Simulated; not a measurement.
I need a polarisability from point charges of CH6BNSi, SMILES [SiH3]C1BN1. Use the program, Python API. Settings (for the species named): Hartree-Fock, def2-SVPD basis, multiplicity 1.

Contents of `ch6bnsi.xyz`:
```text
10

Si   -1.10460    0.69390   -0.47420
C     0.49840   -0.11350   -0.32520
B     0.94120   -0.27600    1.13510
N     0.45760   -1.40370    0.23280
H    -1.78390    0.32350   -1.76630
H    -2.02720    0.38240    0.63610
H    -0.92680    2.19760   -0.48420
H     1.33780    0.01220   -1.09870
H     1.48640    0.12420    2.18500
H     1.20420   -1.99170   -0.03740
```

`run_field.py`
```python
import dft as az
import numpy as np

mol = az.Crystal.molecule_from_extxyz('ch6bnsi.xyz')

calc = mol.calculation().basis(gaussian='def2-SVPD').functional('hf').forces()
centre = np.mean([site.position_ang for site in mol.cartesian_sites], axis=0)
field = 2 * 14.399645 * 4.0 / 40.0 ** 2


def dipole(axis, sign):
    arm = 40.0 * np.eye(3)[axis]
    pair = [{'charge': sign * 4.0, 'position_ang': (centre - arm).tolist()}, {'charge': -sign * 4.0, 'position_ang': (centre + arm).tolist()}]
    deck = calc.input().set(az.key.basis.gaussian.point_charges, pair)
    return np.array(az.Session.from_dict(deck).plan().execute().report['charge_distribution']['dipole_moment_e_ang'])


print(f'field {field:.4f} V/A')
alpha = np.array([(dipole(axis, 1) - dipole(axis, -1)) / (2 * field) * 14.399645 for axis in range(3)])
print('polarisability tensor (A^3)')
print(np.array2string(alpha, precision=3, suppress_small=True))
print(f'mean {np.trace(alpha) / 3:.3f} A^3 = {np.trace(alpha) / 3 / 0.14818471:.2f} bohr^3')
```

```console
$ python run_field.py
field 0.0720 V/A
polarisability tensor (A^3)
[[ 8.291 -0.441  0.873]
 [-0.443  8.125 -0.099]
 [ 0.88  -0.098  8.653]]
mean 8.356 A^3 = 56.39 bohr^3
```

The geometry is a force-field or estimated start, not a minimum of this method, and the basis set is short of its limit. The field of two point charges is only nearly even. The whole script took 26 s on 1 thread of Intel(R) Xeon(R) Platinum 8259CL CPU @ 2.50GHz (Skylake/Cascade Lake), with other jobs on the host, peak memory 0.34 GiB.
